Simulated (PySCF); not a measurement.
# Sr²⁺: basis, grid and Hamiltonian

Which parts of the numerical set-up matter for Sr²⁺? Each run edits the base script.

Computed with PySCF 2.14.0. Level: each script names its method and basis.

3 further runs of the same task are left out: 1 for a known fault of the program, 2 that didn't finish.

### Step 1. The atom

Sr²⁺: 1 atom, charge 2, spin multiplicity 1.

### Step 2. The run that the others are compared with

File input.py:

```python
from pyscf import gto, scf, mcscf

mol = gto.M(
    atom='Sr 0 0 0',
    basis='cc-pvtz-dk',
    charge=2,
    spin=0,
    verbose=4,
)
mf = scf.RHF(mol)
mf = mf.sfx2c1e()
mf.kernel()
mc = mcscf.CASCI(mf, 8, 6)
mc.kernel()
mc.analyze()
mf.dip_moment()
print('orbital energies (hartree):', mf.mo_energy[..., max(0, mol.nelec[1]-3):mol.nelec[0]+3].round(4))
```

Command:

```console
$ OMP_NUM_THREADS=1 python input.py
```

Its log is not repeated here.

Base result: E(SCF) = -3176.719586 Eh, 6 cycles, E(CAS) − E(SCF) = -0.01474 Eh.

### Step 3. Cartesian functions on

Edit 1 changes Cartesian functions: off → on.

Edit input.py of step 2 so:

```diff
@@ -7,2 +7,3 @@
     spin=0,
+    cart=True,
     verbose=4,
```

Command:

```console
$ OMP_NUM_THREADS=1 python input.py
```

Output:

```text
PySCF version 2.14.0

[INPUT] verbose = 4
[INPUT] num. atoms = 1
[INPUT] num. electrons = 36
[INPUT] charge = 2
[INPUT] spin (= nelec alpha-beta = 2S) = 0
[INPUT] symmetry False subgroup None
[INPUT] Mole.unit = angstrom
[INPUT] Cartesian GTO integrals (6d 10f)
[INPUT] Symbol           X                Y                Z      unit          X                Y                Z       unit  Magmom
[INPUT]  1 Sr     0.000000000000   0.000000000000   0.000000000000 AA    0.000000000000   0.000000000000   0.000000000000 Bohr   0.0

nuclear repulsion = 0
number of shells = 10
number of NR pGTOs = 208
number of NR cGTOs = 59
basis = cc-pvtz-dk
ecp = {}

******** <class 'pyscf.x2c.sfx2c1e.sfX2C1eRHF'> ********
method = sfX2C1eRHF
initial guess = minao
damping factor = 0
level_shift factor = 0
DIIS = <class 'pyscf.scf.diis.CDIIS'>
diis_start_cycle = 1
diis_space = 8
diis_damp = 0
SCF conv_tol = 1e-09
SCF conv_tol_grad = None
SCF max_cycles = 50
direct_scf = True
direct_scf_tol = 1e-13

******** <class 'pyscf.x2c.sfx2c1e.SpinFreeX2CHelper'> ********
approx = 1e
xuncontract = 1
Set gradient conv threshold to 3.16228e-05
Initial guess from minao.
init E= -3177.27565461934
  HOMO = -1.08719321766259  LUMO = -0.178987421282422  gap/eV = 24.71354
cycle= 1 E= -3176.7174773096  delta_E= 0.558  |g|= 0.0777  |ddm|= 3.19
  HOMO = -1.59449478879897  LUMO = -0.385569513064894  gap/eV = 32.89653
cycle= 2 E= -3176.7196409355  delta_E= -0.00216  |g|= 0.016  |ddm|= 0.189
  HOMO = -1.58266955055713  LUMO = -0.3830898769939  gap/eV = 32.64223
cycle= 3 E= -3176.71968363037  delta_E= -4.27e-05  |g|= 0.00212  |ddm|= 0.11
  HOMO = -1.5823487186928  LUMO = -0.382853148241132  gap/eV = 32.63994
cycle= 4 E= -3176.71968491001  delta_E= -1.28e-06  |g|= 0.000131  |ddm|= 0.021
  HOMO = -1.58241104871566  LUMO = -0.382855442434803  gap/eV = 32.64157
cycle= 5 E= -3176.71968491327  delta_E= -3.26e-09  |g|= 8.19e-06  |ddm|= 0.00145
  HOMO = -1.58241233027485  LUMO = -0.382855473371635  gap/eV = 32.64160
cycle= 6 E= -3176.71968491328  delta_E= -1.05e-11  |g|= 3.62e-07  |ddm|= 4.88e-05
  HOMO = -1.58241235618485  LUMO = -0.382855473058235  gap/eV = 32.64161
Extra cycle  E= -3176.71968491329  delta_E= -1.36e-12  |g|= 5.36e-08  |ddm|= 2.17e-06
converged SCF energy = -3176.71968491329

******** <class 'pyscf.mcscf.casci.CASCI'> ********
CAS (3e+3e, 8o), ncore = 15, nvir = 36
natorb = False
canonicalization = True
sorting_mo_energy = False
******** <class 'pyscf.fci.direct_spin1.FCISolver'> ********
max. cycles = 200
conv_tol = 1e-08
davidson only = False
linear dependence = 1e-12
level shift = 0.001
max iter space = 12
nroots = 1
pspace_size = 400
spin = None
Density matrix diagonal elements [1.99589593e+00 1.99547869e+00 1.99548944e+00 4.97939513e-05
 2.85897720e-03 3.36688624e-03 3.45921549e-03 3.40106775e-03]
CASCI converged
CASCI E = -3176.73442479598  E(CI) = -17.8372184410791  S^2 = 0.0000000
Natural occ [1.99620900e+00 1.99610159e+00 1.99455347e+00 3.54274644e-03
 3.37851468e-03 3.32835524e-03 2.83682507e-03 4.94992019e-05]
Natural orbital (expansion on meta-Lowdin AOs) in CAS space
               #1        #2        #3        #4        #5
0 Sr 1s         -0.00000  -0.00000   0.00000  -0.00010   0.00000
0 Sr 2s         -0.00000  -0.00000   0.00000  -0.00123   0.00000
0 Sr 3s         -0.00000  -0.00000   0.00000  -0.00203   0.00000
0 Sr 4s         -0.00000  -0.00000  -0.00000   0.00060  -0.00000
0 Sr 5s         -0.00000  -0.00000   0.00000  -0.00853   0.00000
0 Sr 6s         -0.00000  -0.00000   0.00000  -0.00085   0.00000
0 Sr 7s         -0.00000  -0.00000   0.00000   0.00045  -0.00000
0 Sr 2px         0.00001  -0.00001  -0.00002   0.00000  -0.00000
0 Sr 2py        -0.00000  -0.00002   0.00001   0.00000  -0.00000
0 Sr 2pz        -0.00002  -0.00000  -0.00001  -0.00000   0.00000
0 Sr 3px        -0.00063   0.00061   0.00159   0.00000  -0.00000
0 Sr 3py         0.00015   0.00171  -0.00060   0.00000  -0.00000
0 Sr 3pz         0.00169   0.00008   0.00064  -0.00000   0.00000
0 Sr 4px        -0.34861   0.33585   0.87491  -0.00000   0.00000
0 Sr 4py         0.08131   0.94080  -0.32875   0.00000   0.00000
0 Sr 4pz         0.93363   0.04347   0.35532  -0.00000   0.00000
0 Sr 5px         0.00423  -0.00408  -0.01062  -0.00000   0.00000
0 Sr 5py        -0.00099  -0.01142   0.00399  -0.00000   0.00000
0 Sr 5pz        -0.01133  -0.00053  -0.00431  -0.00000   0.00000
0 Sr 6px         0.00247  -0.00238  -0.00619  -0.00000   0.00000
0 Sr 6py        -0.00058  -0.00666   0.00233  -0.00000   0.00000
0 Sr 6pz        -0.00661  -0.00031  -0.00251  -0.00000   0.00000
0 Sr 7px        -0.00056   0.00054   0.00141   0.00000  -0.00000
0 Sr 7py         0.00013   0.00151  -0.00053   0.00000  -0.00000
0 Sr 7pz         0.00150   0.00007   0.00057   0.00000  -0.00000
0 Sr 3dxx        0.00000  -0.00000  -0.00000   0.00102   0.00013
0 Sr 3dxy        0.00000   0.00000  -0.00000   0.00016   0.00023
0 Sr 3dxz       -0.00000  -0.00000   0.00000  -0.00017   0.00005
0 Sr 3dyy        0.00000   0.00000  -0.00000   0.00129  -0.00014
0 Sr 3dyz        0.00000  -0.00000   0.00000   0.00006   0.00010
0 Sr 3dzz        0.00000   0.00000  -0.00000   0.00127   0.00001
0 Sr 4dxx        0.00000   0.00000   0.00000  -0.38851   0.30508
0 Sr 4dxy        0.00000  -0.00000  -0.00000   0.37431   0.52146
0 Sr 4dxz        0.00000   0.00000   0.00000  -0.38363   0.11516
0 Sr 4dyy       -0.00000   0.00000  -0.00000   0.22059  -0.32113
0 Sr 4dyz       -0.00000   0.00000   0.00000   0.14688   0.23411
0 Sr 4dzz       -0.00000  -0.00000  -0.00000   0.16783   0.01605
0 Sr 5dxx       -0.00000  -0.00000   0.00000  -0.35829   0.28137
0 Sr 5dxy       -0.00000  -0.00000   0.00000   0.34777   0.48449
0 Sr 5dxz        0.00000  -0.00000   0.00000  -0.35643   0.10700
0 Sr 5dyy        0.00000   0.00000  -0.00000   0.20347  -0.29617
0 Sr 5dyz       -0.00000  -0.00000   0.00000   0.13646   0.21752
0 Sr 5dzz       -0.00000  -0.00000  -0.00000   0.15482   0.01480
0 Sr 6dxx        0.00000   0.00000  -0.00000   0.02902  -0.02247
0 Sr 6dxy       -0.00000   0.00000   0.00000  -0.02788  -0.03884
0 Sr 6dxz        0.00000  -0.00000   0.00000   0.02857  -0.00858
0 Sr 6dyy        0.00000   0.00000  -0.00000  -0.01584   0.02365
0 Sr 6dyz        0.00000  -0.00000  -0.00000  -0.01094  -0.01744
0 Sr 6dzz        0.00000   0.00000  -0.00000  -0.01195  -0.00118
0 Sr 4fxxx       0.00025  -0.00024  -0.00063   0.00000  -0.00000
0 Sr 4fxxy       0.00001   0.00016  -0.00006  -0.00000   0.00000
0 Sr 4fxxz       0.00016   0.00001   0.00006  -0.00000   0.00000
0 Sr 4fxyy      -0.00006   0.00006   0.00015  -0.00000   0.00000
0 Sr 4fxyz       0.00000   0.00000  -0.00000  -0.00000   0.00000
0 Sr 4fxzz      -0.00006   0.00006   0.00015  -0.00000   0.00000
0 Sr 4fyyy      -0.00006  -0.00068   0.00024   0.00000  -0.00000
0 Sr 4fyyz       0.00016   0.00001   0.00006  -0.00000   0.00000
0 Sr 4fyzz       0.00001   0.00016  -0.00006  -0.00000   0.00000
0 Sr 4fzzz      -0.00067  -0.00003  -0.00026   0.00000  -0.00000
               #6        #7        #8
0 Sr 1s         -0.00000   0.00000   0.01127
0 Sr 2s         -0.00000   0.00000   0.13395
0 Sr 3s         -0.00000   0.00000   0.22078
0 Sr 4s          0.00000  -0.00000  -0.06511
0 Sr 5s         -0.00000   0.00000   0.92804
0 Sr 6s         -0.00000   0.00000   0.09253
0 Sr 7s          0.00000  -0.00000  -0.04868
0 Sr 2px        -0.00000  -0.00000  -0.00000
0 Sr 2py         0.00000  -0.00000   0.00000
0 Sr 2pz         0.00000  -0.00000   0.00000
0 Sr 3px        -0.00000   0.00000  -0.00000
0 Sr 3py        -0.00000   0.00000   0.00000
0 Sr 3pz         0.00000  -0.00000  -0.00000
0 Sr 4px        -0.00000  -0.00000  -0.00000
0 Sr 4py         0.00000  -0.00000   0.00000
0 Sr 4pz        -0.00000  -0.00000   0.00000
0 Sr 5px        -0.00000  -0.00000   0.00000
0 Sr 5py        -0.00000  -0.00000   0.00000
0 Sr 5pz        -0.00000  -0.00000  -0.00000
0 Sr 6px        -0.00000  -0.00000  -0.00000
0 Sr 6py        -0.00000  -0.00000  -0.00000
0 Sr 6pz        -0.00000  -0.00000  -0.00000
0 Sr 7px         0.00000   0.00000  -0.00000
0 Sr 7py         0.00000   0.00000  -0.00000
0 Sr 7pz         0.00000   0.00000  -0.00000
0 Sr 3dxx       -0.00014  -0.00005  -0.12990
0 Sr 3dxy        0.00006  -0.00010   0.00000
0 Sr 3dxz        0.00022   0.00010  -0.00000
0 Sr 3dyy       -0.00001   0.00003  -0.12990
0 Sr 3dyz       -0.00009   0.00028   0.00000
0 Sr 3dzz        0.00015   0.00002  -0.12990
0 Sr 4dxx       -0.31668  -0.12156  -0.00006
0 Sr 4dxy        0.13588  -0.21998   0.00344
0 Sr 4dxz        0.50702   0.21833  -0.00352
0 Sr 4dyy       -0.02774   0.07942   0.00553
0 Sr 4dyz       -0.20344   0.64524   0.00135
0 Sr 4dzz        0.34443   0.04214   0.00505
0 Sr 5dxx       -0.29207  -0.11211  -0.00344
0 Sr 5dxy        0.12624  -0.20439   0.00319
0 Sr 5dxz        0.47107   0.20286  -0.00327
0 Sr 5dyy       -0.02559   0.07325   0.00172
0 Sr 5dyz       -0.18902   0.59950   0.00125
0 Sr 5dzz        0.31766   0.03886   0.00127
0 Sr 6dxx        0.02332   0.00895  -0.04454
0 Sr 6dxy       -0.01012   0.01638  -0.00026
0 Sr 6dxz       -0.03776  -0.01626   0.00026
0 Sr 6dyy        0.00204  -0.00585  -0.04495
0 Sr 6dyz        0.01515  -0.04806  -0.00010
0 Sr 6dzz       -0.02536  -0.00310  -0.04492
0 Sr 4fxxx       0.00000   0.00000   0.00000
0 Sr 4fxxy      -0.00000  -0.00000  -0.00000
0 Sr 4fxxz      -0.00000  -0.00000  -0.00000
0 Sr 4fxyy      -0.00000  -0.00000  -0.00000
0 Sr 4fxyz       0.00000  -0.00000  -0.00000
0 Sr 4fxzz      -0.00000  -0.00000  -0.00000
0 Sr 4fyyy       0.00000   0.00000   0.00000
0 Sr 4fyyz      -0.00000  -0.00000  -0.00000
0 Sr 4fyzz      -0.00000  -0.00000  -0.00000
0 Sr 4fzzz       0.00000   0.00000   0.00000
<mo_coeff-mcscf|mo_coeff-hf>  1      1        1.00000000
<mo_coeff-mcscf|mo_coeff-hf>  2      2        1.00000000
<mo_coeff-mcscf|mo_coeff-hf>  3      4        0.90947479
<mo_coeff-mcscf|mo_coeff-hf>  4      5        0.91163759
<mo_coeff-mcscf|mo_coeff-hf>  5      3        0.95627453
<mo_coeff-mcscf|mo_coeff-hf>  6      6        1.00000000
<mo_coeff-mcscf|mo_coeff-hf>  7      7        0.75855762
<mo_coeff-mcscf|mo_coeff-hf>  7      8        0.57978199
<mo_coeff-mcscf|mo_coeff-hf>  8      8        0.68964290
<mo_coeff-mcscf|mo_coeff-hf>  8      9        0.67489083
<mo_coeff-mcscf|mo_coeff-hf>  9      7        0.59638520
<mo_coeff-mcscf|mo_coeff-hf>  9      8       -0.43387269
<mo_coeff-mcscf|mo_coeff-hf>  9      9        0.67533635
<mo_coeff-mcscf|mo_coeff-hf>  10     14       0.78945784
<mo_coeff-mcscf|mo_coeff-hf>  11     10       0.72540749
<mo_coeff-mcscf|mo_coeff-hf>  11     13      -0.42292538
<mo_coeff-mcscf|mo_coeff-hf>  12     11       0.81379227
<mo_coeff-mcscf|mo_coeff-hf>  12     12       0.40539411
<mo_coeff-mcscf|mo_coeff-hf>  13     10       0.57574736
<mo_coeff-mcscf|mo_coeff-hf>  13     13       0.77267045
<mo_coeff-mcscf|mo_coeff-hf>  14     12       0.81002792
<mo_coeff-mcscf|mo_coeff-hf>  14     14      -0.47897232
<mo_coeff-mcscf|mo_coeff-hf>  15     15       1.00000000
<mo_coeff-mcscf|mo_coeff-hf>  16     16       1.00000000
<mo_coeff-mcscf|mo_coeff-hf>  17     17       1.00000000
<mo_coeff-mcscf|mo_coeff-hf>  18     18       1.00000000
<mo_coeff-mcscf|mo_coeff-hf>  19     19       1.00000000
<mo_coeff-mcscf|mo_coeff-hf>  20     20       1.00000000
<mo_coeff-mcscf|mo_coeff-hf>  21     21       1.00000000
<mo_coeff-mcscf|mo_coeff-hf>  22     22       1.00000000
<mo_coeff-mcscf|mo_coeff-hf>  23     23       1.00000000
<mo_coeff-mcscf|mo_coeff-hf>  24     24       0.99999444
<mo_coeff-mcscf|mo_coeff-hf>  25     25       0.65773988
<mo_coeff-mcscf|mo_coeff-hf>  25     27       0.70936450
<mo_coeff-mcscf|mo_coeff-hf>  26     25       0.60095855
<mo_coeff-mcscf|mo_coeff-hf>  26     26       0.74425483
<mo_coeff-mcscf|mo_coeff-hf>  27     25      -0.45411967
<mo_coeff-mcscf|mo_coeff-hf>  27     26       0.61798424
<mo_coeff-mcscf|mo_coeff-hf>  27     27       0.64176979
<mo_coeff-mcscf|mo_coeff-hf>  28     28       0.99999886
<mo_coeff-mcscf|mo_coeff-hf>  29     29       0.66126007
<mo_coeff-mcscf|mo_coeff-hf>  29     30      -0.46826030
<mo_coeff-mcscf|mo_coeff-hf>  29     31       0.51015794
<mo_coeff-mcscf|mo_coeff-hf>  30     32       0.75630419
<mo_coeff-mcscf|mo_coeff-hf>  31     29       0.51703131
<mo_coeff-mcscf|mo_coeff-hf>  31     30       0.81975675
<mo_coeff-mcscf|mo_coeff-hf>  32     31       0.76458774
<mo_coeff-mcscf|mo_coeff-hf>  32     32       0.52204897
<mo_coeff-mcscf|mo_coeff-hf>  33     33       0.95425329
<mo_coeff-mcscf|mo_coeff-hf>  34     35       0.85065819
<mo_coeff-mcscf|mo_coeff-hf>  34     36       0.52568224
<mo_coeff-mcscf|mo_coeff-hf>  35     35      -0.52020450
<mo_coeff-mcscf|mo_coeff-hf>  35     36       0.84333593
<mo_coeff-mcscf|mo_coeff-hf>  36     34       0.99085427
<mo_coeff-mcscf|mo_coeff-hf>  37     37       0.99999869
<mo_coeff-mcscf|mo_coeff-hf>  38     38      -0.56625274
<mo_coeff-mcscf|mo_coeff-hf>  38     40       0.41047373
<mo_coeff-mcscf|mo_coeff-hf>  38     42       0.62546946
<mo_coeff-mcscf|mo_coeff-hf>  39     40       0.71793995
<mo_coeff-mcscf|mo_coeff-hf>  39     42      -0.60685817
<mo_coeff-mcscf|mo_coeff-hf>  40     38       0.69470993
<mo_coeff-mcscf|mo_coeff-hf>  40     39       0.55067060
<mo_coeff-mcscf|mo_coeff-hf>  40     41       0.40818742
<mo_coeff-mcscf|mo_coeff-hf>  41     38       0.43657782
<mo_coeff-mcscf|mo_coeff-hf>  41     39      -0.43539851
<mo_coeff-mcscf|mo_coeff-hf>  41     40       0.53938923
<mo_coeff-mcscf|mo_coeff-hf>  41     41      -0.43971356
<mo_coeff-mcscf|mo_coeff-hf>  42     39      -0.64273740
<mo_coeff-mcscf|mo_coeff-hf>  42     41       0.70933431
<mo_coeff-mcscf|mo_coeff-hf>  43     43       0.77287381
<mo_coeff-mcscf|mo_coeff-hf>  43     45       0.56670591
<mo_coeff-mcscf|mo_coeff-hf>  44     43      -0.63441599
<mo_coeff-mcscf|mo_coeff-hf>  44     45       0.69959574
<mo_coeff-mcscf|mo_coeff-hf>  45     44       0.90022754
<mo_coeff-mcscf|mo_coeff-hf>  45     45      -0.43521032
<mo_coeff-mcscf|mo_coeff-hf>  46     46       0.99999904
<mo_coeff-mcscf|mo_coeff-hf>  47     52       0.71616369
<mo_coeff-mcscf|mo_coeff-hf>  47     53      -0.42218748
<mo_coeff-mcscf|mo_coeff-hf>  48     48       0.84039228
<mo_coeff-mcscf|mo_coeff-hf>  49     47      -0.41580365
<mo_coeff-mcscf|mo_coeff-hf>  49     49       0.75338321
<mo_coeff-mcscf|mo_coeff-hf>  50     53       0.76385876
<mo_coeff-mcscf|mo_coeff-hf>  51     47       0.44851440
<mo_coeff-mcscf|mo_coeff-hf>  51     48       0.48370194
<mo_coeff-mcscf|mo_coeff-hf>  51     52      -0.47561049
<mo_coeff-mcscf|mo_coeff-hf>  52     50       0.82506745
<mo_coeff-mcscf|mo_coeff-hf>  53     47       0.62221702
<mo_coeff-mcscf|mo_coeff-hf>  53     51       0.65762892
<mo_coeff-mcscf|mo_coeff-hf>  54     55       0.98370355
<mo_coeff-mcscf|mo_coeff-hf>  55     56       0.93663117
<mo_coeff-mcscf|mo_coeff-hf>  56     54       0.92042786
<mo_coeff-mcscf|mo_coeff-hf>  57     57       0.99999986
<mo_coeff-mcscf|mo_coeff-hf>  58     58       0.99999999
<mo_coeff-mcscf|mo_coeff-hf>  59     59       1.00000000
** Largest CI components **
  [alpha occ-orbitals] [beta occ-orbitals]            CI coefficient
  [0 1 2]              [0 1 2]                         0.996716322066
 ** Mulliken pop on meta-lowdin orthogonal AOs  **
 ** Mulliken pop  **
pop of  0 Sr 1s           1.99797
pop of  0 Sr 2s           1.70787
pop of  0 Sr 3s           1.20661
pop of  0 Sr 4s           1.92597
pop of  0 Sr 5s           0.00006
pop of  0 Sr 6s           0.00001
pop of  0 Sr 7s           0.00000
pop of  0 Sr 2px          2.00000
pop of  0 Sr 2py          2.00000
pop of  0 Sr 2pz          2.00000
pop of  0 Sr 3px          2.00000
pop of  0 Sr 3py          2.00000
pop of  0 Sr 3pz          2.00000
pop of  0 Sr 4px          1.99453
pop of  0 Sr 4py          1.99553
pop of  0 Sr 4pz          1.99560
pop of  0 Sr 5px          0.00029
pop of  0 Sr 5py          0.00029
pop of  0 Sr 5pz          0.00029
pop of  0 Sr 6px          0.00010
pop of  0 Sr 6py          0.00010
pop of  0 Sr 6pz          0.00010
pop of  0 Sr 7px          0.00001
pop of  0 Sr 7py          0.00001
pop of  0 Sr 7pz          0.00001
pop of  0 Sr 3dxx         1.72051
pop of  0 Sr 3dxy         2.00000
pop of  0 Sr 3dxz         2.00000
pop of  0 Sr 3dyy         1.72051
pop of  0 Sr 3dyz         2.00000
pop of  0 Sr 3dzz         1.72051
pop of  0 Sr 4dxx         0.00123
pop of  0 Sr 4dxy         0.00161
pop of  0 Sr 4dxz         0.00156
pop of  0 Sr 4dyy         0.00055
pop of  0 Sr 4dyz         0.00158
pop of  0 Sr 4dzz         0.00051
pop of  0 Sr 5dxx         0.00104
pop of  0 Sr 5dxy         0.00139
pop of  0 Sr 5dxz         0.00134
pop of  0 Sr 5dyy         0.00046
pop of  0 Sr 5dyz         0.00136
pop of  0 Sr 5dzz         0.00043
pop of  0 Sr 6dxx         0.00001
pop of  0 Sr 6dxy         0.00001
pop of  0 Sr 6dxz         0.00001
pop of  0 Sr 6dyy         0.00000
pop of  0 Sr 6dyz         0.00001
pop of  0 Sr 6dzz         0.00000
pop of  0 Sr 4fxxx        0.00000
pop of  0 Sr 4fxxy        0.00000
pop of  0 Sr 4fxxz        0.00000
pop of  0 Sr 4fxyy        0.00000
pop of  0 Sr 4fxyz        0.00000
pop of  0 Sr 4fxzz        0.00000
pop of  0 Sr 4fyyy        0.00000
pop of  0 Sr 4fyyz        0.00000
pop of  0 Sr 4fyzz        0.00000
pop of  0 Sr 4fzzz        0.00000
 ** Mulliken atomic charges  **
charge of    0Sr =      2.00000
Mulliken spin population analysis on meta-Lowdin AOs:
 ** Mulliken pop on meta-lowdin orthogonal AOs  **
 ** Mulliken pop  **
pop of  0 Sr 1s           0.00000
pop of  0 Sr 2s           0.00000
pop of  0 Sr 3s           0.00000
pop of  0 Sr 4s           0.00000
pop of  0 Sr 5s           0.00000
pop of  0 Sr 6s          -0.00000
pop of  0 Sr 7s          -0.00000
pop of  0 Sr 2px         -0.00000
pop of  0 Sr 2py          0.00000
pop of  0 Sr 2pz          0.00000
pop of  0 Sr 3px         -0.00000
pop of  0 Sr 3py         -0.00000
pop of  0 Sr 3pz         -0.00000
pop of  0 Sr 4px         -0.00000
pop of  0 Sr 4py          0.00000
pop of  0 Sr 4pz         -0.00000
pop of  0 Sr 5px         -0.00000
pop of  0 Sr 5py          0.00000
pop of  0 Sr 5pz         -0.00000
pop of  0 Sr 6px          0.00000
pop of  0 Sr 6py          0.00000
pop of  0 Sr 6pz          0.00000
pop of  0 Sr 7px          0.00000
pop of  0 Sr 7py         -0.00000
pop of  0 Sr 7pz         -0.00000
pop of  0 Sr 3dxx         0.00000
pop of  0 Sr 3dxy        -0.00000
pop of  0 Sr 3dxz         0.00000
pop of  0 Sr 3dyy         0.00000
pop of  0 Sr 3dyz         0.00000
pop of  0 Sr 3dzz         0.00000
pop of  0 Sr 4dxx         0.00000
pop of  0 Sr 4dxy         0.00000
pop of  0 Sr 4dxz         0.00000
pop of  0 Sr 4dyy         0.00000
pop of  0 Sr 4dyz         0.00000
pop of  0 Sr 4dzz        -0.00000
pop of  0 Sr 5dxx         0.00000
pop of  0 Sr 5dxy         0.00000
pop of  0 Sr 5dxz         0.00000
pop of  0 Sr 5dyy         0.00000
pop of  0 Sr 5dyz         0.00000
pop of  0 Sr 5dzz        -0.00000
pop of  0 Sr 6dxx         0.00000
pop of  0 Sr 6dxy         0.00000
pop of  0 Sr 6dxz         0.00000
pop of  0 Sr 6dyy         0.00000
pop of  0 Sr 6dyz        -0.00000
pop of  0 Sr 6dzz        -0.00000
pop of  0 Sr 4fxxx        0.00000
pop of  0 Sr 4fxxy       -0.00000
pop of  0 Sr 4fxxz        0.00000
pop of  0 Sr 4fxyy        0.00000
pop of  0 Sr 4fxyz        0.00000
pop of  0 Sr 4fxzz        0.00000
pop of  0 Sr 4fyyy       -0.00000
pop of  0 Sr 4fyyz        0.00000
pop of  0 Sr 4fyzz       -0.00000
pop of  0 Sr 4fzzz        0.00000
 ** Mulliken atomic charges  **
charge of    0Sr =     38.00000
spop of 0 Sr 1s         0.00000
spop of 0 Sr 2s         0.00000
spop of 0 Sr 3s         0.00000
spop of 0 Sr 4s         0.00000
spop of 0 Sr 5s         0.00000
spop of 0 Sr 6s        -0.00000
spop of 0 Sr 7s        -0.00000
spop of 0 Sr 2px       -0.00000
spop of 0 Sr 2py        0.00000
spop of 0 Sr 2pz        0.00000
spop of 0 Sr 3px       -0.00000
spop of 0 Sr 3py       -0.00000
spop of 0 Sr 3pz       -0.00000
spop of 0 Sr 4px       -0.00000
spop of 0 Sr 4py        0.00000
spop of 0 Sr 4pz       -0.00000
spop of 0 Sr 5px       -0.00000
spop of 0 Sr 5py        0.00000
spop of 0 Sr 5pz       -0.00000
spop of 0 Sr 6px        0.00000
spop of 0 Sr 6py        0.00000
spop of 0 Sr 6pz        0.00000
spop of 0 Sr 7px        0.00000
spop of 0 Sr 7py       -0.00000
spop of 0 Sr 7pz       -0.00000
spop of 0 Sr 3dxx       0.00000
spop of 0 Sr 3dxy      -0.00000
spop of 0 Sr 3dxz       0.00000
spop of 0 Sr 3dyy       0.00000
spop of 0 Sr 3dyz       0.00000
spop of 0 Sr 3dzz       0.00000
spop of 0 Sr 4dxx       0.00000
spop of 0 Sr 4dxy       0.00000
spop of 0 Sr 4dxz       0.00000
spop of 0 Sr 4dyy       0.00000
spop of 0 Sr 4dyz       0.00000
spop of 0 Sr 4dzz      -0.00000
spop of 0 Sr 5dxx       0.00000
spop of 0 Sr 5dxy       0.00000
spop of 0 Sr 5dxz       0.00000
spop of 0 Sr 5dyy       0.00000
spop of 0 Sr 5dyz       0.00000
spop of 0 Sr 5dzz      -0.00000
spop of 0 Sr 6dxx       0.00000
spop of 0 Sr 6dxy       0.00000
spop of 0 Sr 6dxz       0.00000
spop of 0 Sr 6dyy       0.00000
spop of 0 Sr 6dyz      -0.00000
spop of 0 Sr 6dzz      -0.00000
spop of 0 Sr 4fxxx      0.00000
spop of 0 Sr 4fxxy     -0.00000
spop of 0 Sr 4fxxz      0.00000
spop of 0 Sr 4fxyy      0.00000
spop of 0 Sr 4fxyz      0.00000
spop of 0 Sr 4fxzz      0.00000
spop of 0 Sr 4fyyy     -0.00000
spop of 0 Sr 4fyyz      0.00000
spop of 0 Sr 4fyzz     -0.00000
spop of 0 Sr 4fzzz      0.00000
Mulliken atomic spins:
spin of  0Sr =      0.00000
Dipole moment(X, Y, Z, Debye):  0.00000,  0.00000,  0.00000
orbital energies (hartree): [-1.5824 -1.5824 -1.5824 -0.3829 -0.3068 -0.3068]
```

It took 4.3 s on 1 thread of Arm Neoverse V1, shared host; peak memory 0.14 GiB.

This run: E(SCF) = -3176.719685 Eh (-0.0027 eV from the base), 6 cycles, E(CAS) − E(SCF) = -0.01474 Eh.

Natural occupations of the active orbitals: 2.00, 2.00, 1.99, 0.00, 0.00, 0.00, 0.00, 0.00. All lie within 0.1 of a whole number.

(Part 1 of 3 ends here.)
